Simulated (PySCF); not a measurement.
# C2H9InN ([In(NMe2)H3]-): the cost of one run

Method: levels as typed in each script, gas phase, geometry from GFN2-xTB; program: PySCF 2.14.0.

### Step 1. Starting geometry

13 atoms, charge -1, spin multiplicity 1.

Bond lengths: In1–N2 2.076 Å, In1–H11 1.722 Å, In1–H12 1.722 Å, In1–H13 1.765 Å, N2–C3 1.447 Å, N2–C4 1.447 Å, C3–H5 1.099 Å, C3–H6 1.093 Å, C3–H7 1.104 Å, C4–H8 1.093 Å, C4–H9 1.104 Å, C4–H10 1.099 Å. Angles: N2–In1–H11 109.7°, N2–In1–H12 109.7°, N2–In1–H13 116.2°, H11–In1–H12 110.0°, H11–In1–H13 106.1°, H12–In1–H13 104.9°, In1–N2–C3 117.7°, In1–N2–C4 117.6°, C3–N2–C4 110.9°, N2–C3–H5 110.0°, N2–C3–H6 108.5°, N2–C3–H7 112.8°, H5–C3–H6 109.2°, H5–C3–H7 108.0°, H6–C3–H7 108.3°, N2–C4–H8 108.5°, N2–C4–H9 112.8°, N2–C4–H10 110.0° and more.

As a file:

```
In   -0.8283    0.0006   -0.0049
N     1.2245    0.0005    0.3064
C     1.9598    1.1909   -0.0616
C     1.9588   -1.1920   -0.0583
H     2.9183    1.2208    0.4746
H     1.3652    2.0650    0.2160
H     2.1724    1.2447   -1.1441
H     1.3635   -2.0648    0.2216
H     2.1714   -1.2489   -1.1407
H     2.9173   -1.2213    0.4779
H    -1.5214    1.4128    0.6964
H    -1.5226   -1.4089    0.7002
H    -1.3611   -0.0234   -1.6871
```

### Step 2. Density, bond paths and surface potential (PBE0/def2-svpd)

File input.py:

```python
import numpy as np
from pyscf import gto, scf, dft
from pyscf.scf import atom_ks, atom_hf
from scipy.linalg import block_diag

def solve(mol, dm0=None, hcore=None):
    mf = (dft.UKS if mol.spin else dft.RKS)(mol, xc='pbe0')
    mf.grids.level = 3
    mf = mf.density_fit(auxbasis='def2-universal-jkfit')
    mf.conv_tol, mf.max_cycle = 1e-8, 80
    if hcore is not None:
        mf.get_hcore = lambda *args: hcore
    mf.kernel(dm0)
    if not mf.converged:
        mf = mf.newton().run(mf.mo_coeff, mf.mo_occ, max_cycle=30)
    assert mf.converged, 'SCF not converged'
    return mf

mol = gto.M(atom='''
In    -0.82829     0.00055    -0.00490
N      1.22450     0.00051     0.30638
C      1.95982     1.19089    -0.06156
C      1.95881    -1.19198    -0.05834
H      2.91829     1.22084     0.47458
H      1.36522     2.06499     0.21605
H      2.17245     1.24465    -1.14406
H      1.36346    -2.06482     0.22163
H      2.17139    -1.24885    -1.14069
H      2.91725    -1.22130     0.47788
H     -1.52142     1.41281     0.69638
H     -1.52262    -1.40889     0.70019
H     -1.36105    -0.02339    -1.68707
''', basis='def2-svpd', ecp={'In': 'def2-svpd'}, charge=-1, spin=0, verbose=4)
mf = solve(mol)
mf.analyze()
# spherically averaged free atoms, for the promolecule
atom_ks.AtomSphAverageRKS.init_guess_by_vsap = lambda self, mol=None: self.init_guess_by_minao(mol)  # core potentials
atm = atom_ks.get_atm_nrks(mol, xc='pbe0')
pro = block_diag(*[(atm[a[0]][2] * atm[a[0]][3]) @ atm[a[0]][2].T for a in mol._atom])
np.savez('result.npz', e=mf.e_tot, c=mf.mo_coeff, occ=mf.mo_occ, eps=mf.mo_energy, pro=pro, dip=mf.dip_moment(verbose=0), s2=mf.spin_square()[0])
```

Command:

```console
OMP_NUM_THREADS=1 python input.py
```

**Question.** How long does this run take on 1 thread of Intel Xeon 6975P-C (Granite Rapids), shared host, and how much memory does it need?

About 14 s, with a peak of 0.64 GiB.
